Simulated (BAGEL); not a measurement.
# doublet AlH6NOSi+: levels of theory compared

Wanted: a comparison of 4 runs (UHF/3-21G, ROHF/6-31G*, ROHF/def2-SVP, UHF/def2-SVP) of doublet AlH6NOSi+. 

Program for the calculation: BAGEL 1.2.2.

## 1. The molecule

AlH6NOSi+: 10 atoms, total charge +1, spin state doublet. As SMILES of the parent species, `[NH2][AlH][SiH2]O`. The coordinates come from a PBE0-D4/def2-TZVP relaxation. That shape belongs to the parent species and isn't relaxed for this state.

Bond lengths: N1–Al2 1.771 Å, Al2–Si3 2.466 Å, Si3–O4 1.666 Å, N1–H5 1.008 Å, N1–H6 1.008 Å, Al2–H7 1.589 Å, Si3–H8 1.498 Å, Si3–H9 1.490 Å, O4–H10 0.958 Å. Some angles: N1–Al2–Si3 115.9°, Al2–Si3–O4 112.2°, N1–Al2–H7 117.2°, Si3–Al2–H7 126.9°, Al2–N1–H5 125.3°, Al2–N1–H6 124.5°, Al2–Si3–H8 111.5°, Al2–Si3–H9 112.0°, O4–Si3–H8 110.3°, O4–Si3–H9 104.5°.

## 2. A single-point energy at UHF/3-21G (density fitting with qzvpp-jkfit) (run 1)

Contents of calc.json:

```json
{ "bagel" : [

{
  "title" : "molecule",
  "basis" : "3-21g",
  "df_basis" : "qzvpp-jkfit",
  "angstrom" : true,
  "geometry" : [
    { "atom" : "N", "xyz" : [      -0.443500,       1.949800,      -0.485900 ] },
    { "atom" : "Al", "xyz" : [       0.161400,       0.932500,       0.831000 ] },
    { "atom" : "Si", "xyz" : [       0.498100,      -1.448400,       0.284800 ] },
    { "atom" : "O", "xyz" : [      -0.117800,      -1.843200,      -1.212400 ] },
    { "atom" : "H", "xyz" : [      -0.638800,       2.936000,      -0.417000 ] },
    { "atom" : "H", "xyz" : [      -0.588300,       1.632600,      -1.431200 ] },
    { "atom" : "H", "xyz" : [       0.407600,       1.632900,       2.235800 ] },
    { "atom" : "H", "xyz" : [      -0.081900,      -2.341300,       1.338200 ] },
    { "atom" : "H", "xyz" : [       1.942800,      -1.801100,       0.197600 ] },
    { "atom" : "H", "xyz" : [      -1.056500,      -1.701000,      -1.337900 ] }
  ]
},

{
  "title" : "uhf",
  "charge" : 1,
  "nopen" : 1
},

{
  "title" : "print",
  "file" : "orbitals.molden",
  "orbitals" : true
}

]}
```

Started as:

```
$ BAGEL_NUM_THREADS=1 BAGEL calc.json > calc.out
```

The program printed:

```text
* using 1 threads per process

  ===============================================================
  ===============================================================

  *** Geometry ***

  { "atom" : "N", "xyz" : [     -0.838094,      3.684588,     -0.918218 ] },
  { "atom" : "Al", "xyz" : [      0.305002,      1.762170,      1.570362 ] },
  { "atom" : "Si", "xyz" : [      0.941273,     -2.737079,      0.538194 ] },
  { "atom" : "O", "xyz" : [     -0.222610,     -3.483143,     -2.291104 ] },
  { "atom" : "H", "xyz" : [     -1.207157,      5.548236,     -0.788016 ] },
  { "atom" : "H", "xyz" : [     -1.111726,      3.085167,     -2.704576 ] },
  { "atom" : "H", "xyz" : [      0.770252,      3.085734,      4.225050 ] },
  { "atom" : "H", "xyz" : [     -0.154769,     -4.424416,      2.528832 ] },
  { "atom" : "H", "xyz" : [      3.671360,     -3.403586,      0.373410 ] },
  { "atom" : "H", "xyz" : [     -1.996496,     -3.214424,     -2.528265 ] },

  Number of auxiliary basis functions:      518

  Since a DF basis is specified, we compute 2- and 3-index integrals:
    o Being stored without compression. Storage requirement is 0.013 GB

  Number of basis functions:       56
  Number of electrons      :       48

    * METHOD: MOLECULE                             0.27

  *** Open-shell HF ***

  === Nuclear Repulsion ===
   198.6417286209

      * DIIS with orbital gradients will be used.

  === UHF iteration (3-21g) ===
      0       -659.54904258          0.06018216           0.13
      1       -659.69006822          0.04326810           0.12
      2       -659.74478785          0.03047080           0.11
      3       -659.79129499          0.00129072           0.11
      4       -659.79188475          0.00070281           0.10
      5       -659.79211255          0.00052307           0.09
      6       -659.79230513          0.00039030           0.09
      7       -659.79254516          0.00030681           0.10
      8       -659.79269565          0.00019189           0.10
      9       -659.79275881          0.00011522           0.09
     10       -659.79277674          0.00007282           0.09
     11       -659.79278667          0.00004061           0.09
     12       -659.79278750          0.00002859           0.10
     13       -659.79278914          0.00001553           0.10
     14       -659.79278960          0.00000998           0.10
     15       -659.79278987          0.00000610           0.09
     16       -659.79278997          0.00000299           0.10
     17       -659.79278999          0.00000142           0.10
     18       -659.79278999          0.00000098           0.11
     19       -659.79278999          0.00000076           0.10
     20       -659.79278999          0.00000047           0.10
     21       -659.79278999          0.00000026           0.12
     22       -659.79278999          0.00000017           0.12
     23       -659.79278999          0.00000008           0.11
     24       -659.79278999          0.00000005           0.11
     25       -659.79278999          0.00000003           0.11
     26       -659.79278999          0.00000002           0.12
     27       -659.79278999          0.00000002           0.11
     28       -659.79278999          0.00000001           0.11
     29       -659.79278999          0.00000001           0.11
    * SCF iteration converged.

    * S^2 (UHF) is 0.7818

    * Permanent dipole moment:
           (    0.497796,    -0.159595,    -0.520572) a.u.

    * METHOD: UHF                                  3.35

    * METHOD: PRINT                                0.01

  ===============================================================
```

It took 4.2 s on 1 thread of Intel Xeon Platinum 8375C at 2.90GHz (Ice Lake), shared host; peak memory 0.098 GiB.

## 3. A single-point energy at ROHF/6-31G(d) (density fitting with qzvpp-jkfit, spherical functions) (run 2)

Contents of input.json:

```json
{ "bagel" : [

{
  "title" : "molecule",
  "basis" : "6-31gs.json",
  "df_basis" : "qzvpp-jkfit",
  "angstrom" : true,
  "geometry" : [
    { "atom" : "N", "xyz" : [   -0.443500,    1.949800,   -0.485900 ] },
    { "atom" : "Al", "xyz" : [    0.161400,    0.932500,    0.831000 ] },
    { "atom" : "Si", "xyz" : [    0.498100,   -1.448400,    0.284800 ] },
    { "atom" : "O", "xyz" : [   -0.117800,   -1.843200,   -1.212400 ] },
    { "atom" : "H", "xyz" : [   -0.638800,    2.936000,   -0.417000 ] },
    { "atom" : "H", "xyz" : [   -0.588300,    1.632600,   -1.431200 ] },
    { "atom" : "H", "xyz" : [    0.407600,    1.632900,    2.235800 ] },
    { "atom" : "H", "xyz" : [   -0.081900,   -2.341300,    1.338200 ] },
    { "atom" : "H", "xyz" : [    1.942800,   -1.801100,    0.197600 ] },
    { "atom" : "H", "xyz" : [   -1.056500,   -1.701000,   -1.337900 ] }
  ]
},
{ "title" : "rohf", "charge" : 1, "nopen" : 1 },
{ "title" : "print", "file" : "orbitals.molden", "orbitals" : true }

]}
```

The basis set 6-31G* is read from a file made from the Basis Set Exchange's data (not shown).

Started as:

```
$ BAGEL_NUM_THREADS=1 BAGEL input.json > input.out
```

The program printed:

```text
* using 1 threads per process

  ===============================================================
  ===============================================================

  *** Geometry ***

  { "atom" : "N", "xyz" : [     -0.838094,      3.684588,     -0.918218 ] },
  { "atom" : "Al", "xyz" : [      0.305002,      1.762170,      1.570362 ] },
  { "atom" : "Si", "xyz" : [      0.941273,     -2.737079,      0.538194 ] },
  { "atom" : "O", "xyz" : [     -0.222610,     -3.483143,     -2.291104 ] },
  { "atom" : "H", "xyz" : [     -1.207157,      5.548236,     -0.788016 ] },
  { "atom" : "H", "xyz" : [     -1.111726,      3.085167,     -2.704576 ] },
  { "atom" : "H", "xyz" : [      0.770252,      3.085734,      4.225050 ] },
  { "atom" : "H", "xyz" : [     -0.154769,     -4.424416,      2.528832 ] },
  { "atom" : "H", "xyz" : [      3.671360,     -3.403586,      0.373410 ] },
  { "atom" : "H", "xyz" : [     -1.996496,     -3.214424,     -2.528265 ] },

  Number of auxiliary basis functions:      518

  Since a DF basis is specified, we compute 2- and 3-index integrals:
    o Being stored without compression. Storage requirement is 0.024 GB

  Number of basis functions:       76
  Number of electrons      :       48

    * METHOD: MOLECULE                             0.38

  *** Open-shell HF ***

  === Nuclear Repulsion ===
   198.6417286209

      * DIIS with orbital gradients will be used.

  === ROHF iteration (6-31gs.json) ===
      0       -662.98760555          0.05417770           0.17
      1       -663.17212884          0.04080880           0.15
      2       -663.26194112          0.02858942           0.16
      3       -663.34749171          0.00189033           0.16
      4       -663.34876962          0.00109832           0.15
      5       -663.34930806          0.00055188           0.16
      6       -663.34951518          0.00020764           0.16
      7       -663.34961016          0.00005734           0.17
      8       -663.34964290          0.00002347           0.17
      9       -663.34964839          0.00001005           0.17
     10       -663.34964904          0.00000378           0.17
     11       -663.34964959          0.00000241           0.17
     12       -663.34964957          0.00000079           0.16
     13       -663.34964964          0.00000034           0.17
     14       -663.34964966          0.00000013           0.16
     15       -663.34964968          0.00000005           0.16
     16       -663.34964969          0.00000003           0.17
     17       -663.34964970          0.00000001           0.16
     18       -663.34964970          0.00000001           0.14
    * SCF iteration converged.

    * S^2 (ROHF) is 0.7500

    * Permanent dipole moment:
           (    0.282855,    -0.249529,    -0.748243) a.u.

    * METHOD: ROHF                                 3.30

    * METHOD: PRINT                                0.01

  ===============================================================
```

Run time: 4.2 s. Hardware: 1 thread of Intel Xeon Platinum 8375C at 2.90GHz (Ice Lake), shared host; peak memory 0.12 GiB.

Run 3 isn't shown in full; the table further down has it.

## 4. A single-point energy at UHF/def2-SVP (density fitting with qzvpp-jkfit) (run 4)

Contents of hf.json:

```json
{ "bagel" : [

{
  "title" : "molecule",
  "basis" : "svp",
  "df_basis" : "qzvpp-jkfit",
  "angstrom" : true,
  "geometry" : [
    { "atom" : "N", "xyz" : [      -0.443500,       1.949800,      -0.485900 ] },
    { "atom" : "Al", "xyz" : [       0.161400,       0.932500,       0.831000 ] },
    { "atom" : "Si", "xyz" : [       0.498100,      -1.448400,       0.284800 ] },
    { "atom" : "O", "xyz" : [      -0.117800,      -1.843200,      -1.212400 ] },
    { "atom" : "H", "xyz" : [      -0.638800,       2.936000,      -0.417000 ] },
    { "atom" : "H", "xyz" : [      -0.588300,       1.632600,      -1.431200 ] },
    { "atom" : "H", "xyz" : [       0.407600,       1.632900,       2.235800 ] },
    { "atom" : "H", "xyz" : [      -0.081900,      -2.341300,       1.338200 ] },
    { "atom" : "H", "xyz" : [       1.942800,      -1.801100,       0.197600 ] },
    { "atom" : "H", "xyz" : [      -1.056500,      -1.701000,      -1.337900 ] }
  ]
},

{ "title" : "uhf", "charge" : 1, "nopen" : 1 },

{ "title" : "print", "file" : "orbitals.molden", "orbitals" : true }

]}
```

Started as:

```
$ BAGEL_NUM_THREADS=1 BAGEL hf.json > hf.out
```

The program printed:

```text
* using 1 threads per process

  ===============================================================
  ===============================================================

  *** Geometry ***

  { "atom" : "N", "xyz" : [     -0.838094,      3.684588,     -0.918218 ] },
  { "atom" : "Al", "xyz" : [      0.305002,      1.762170,      1.570362 ] },
  { "atom" : "Si", "xyz" : [      0.941273,     -2.737079,      0.538194 ] },
  { "atom" : "O", "xyz" : [     -0.222610,     -3.483143,     -2.291104 ] },
  { "atom" : "H", "xyz" : [     -1.207157,      5.548236,     -0.788016 ] },
  { "atom" : "H", "xyz" : [     -1.111726,      3.085167,     -2.704576 ] },
  { "atom" : "H", "xyz" : [      0.770252,      3.085734,      4.225050 ] },
  { "atom" : "H", "xyz" : [     -0.154769,     -4.424416,      2.528832 ] },
  { "atom" : "H", "xyz" : [      3.671360,     -3.403586,      0.373410 ] },
  { "atom" : "H", "xyz" : [     -1.996496,     -3.214424,     -2.528265 ] },

  Number of auxiliary basis functions:      518

  Since a DF basis is specified, we compute 2- and 3-index integrals:
    o Being stored without compression. Storage requirement is 0.037 GB

  Number of basis functions:       94
  Number of electrons      :       48

    * METHOD: MOLECULE                             0.39

  *** Open-shell HF ***

  === Nuclear Repulsion ===
   198.6417286209

      * DIIS with orbital gradients will be used.

  === UHF iteration (svp) ===
      0       -662.78858433          0.04334190           0.18
      1       -662.96694555          0.03330086           0.18
      2       -663.04933757          0.02289212           0.20
      3       -663.12370311          0.00128904           0.21
      4       -663.12466765          0.00063569           0.20
      5       -663.12485510          0.00024094           0.20
      6       -663.12490734          0.00010684           0.19
      7       -663.12492203          0.00004189           0.20
      8       -663.12492624          0.00001858           0.20
      9       -663.12492795          0.00001190           0.21
     10       -663.12492898          0.00000764           0.20
     11       -663.12492932          0.00000540           0.22
     12       -663.12492949          0.00000258           0.22
     13       -663.12492951          0.00000118           0.21
     14       -663.12492952          0.00000055           0.21
     15       -663.12492952          0.00000023           0.22
     16       -663.12492952          0.00000013           0.22
     17       -663.12492952          0.00000008           0.21
     18       -663.12492952          0.00000006           0.21
     19       -663.12492952          0.00000004           0.21
     20       -663.12492952          0.00000003           0.21
     21       -663.12492952          0.00000002           0.20
     22       -663.12492952          0.00000001           0.20
    * SCF iteration converged.

    * S^2 (UHF) is 0.7724

    * Permanent dipole moment:
           (    0.273250,    -0.244030,    -0.746058) a.u.

    * METHOD: UHF                                  4.98

    * METHOD: PRINT                                0.03

  ===============================================================
```

Wall time 5.7 s (1 thread of Intel Xeon Platinum 8375C at 2.90GHz (Ice Lake), shared host); peak memory 0.15 GiB.

## 5. The series

```
run                                                                level  energy (Eh)   ⟨S²⟩  wall time
  1                         UHF/3-21G (density fitting with qzvpp-jkfit)  -659.792790  0.782      4.2 s
  2  ROHF/6-31G* (density fitting with qzvpp-jkfit, spherical functions)  -663.349650  0.750      4.2 s
  3                     ROHF/def2-SVP (density fitting with qzvpp-jkfit)  -663.121412  0.750      5.1 s
  4                      UHF/def2-SVP (density fitting with qzvpp-jkfit)  -663.124930  0.772      5.7 s
```

## 6. Results

| quantity | value |
| --- | --- |
| run 4: total energy | -663.12493 Eh |
| run 4: ⟨S²⟩ | 0.772 |

What this shows: All runs together took 19 s, the longest 5.7 s.
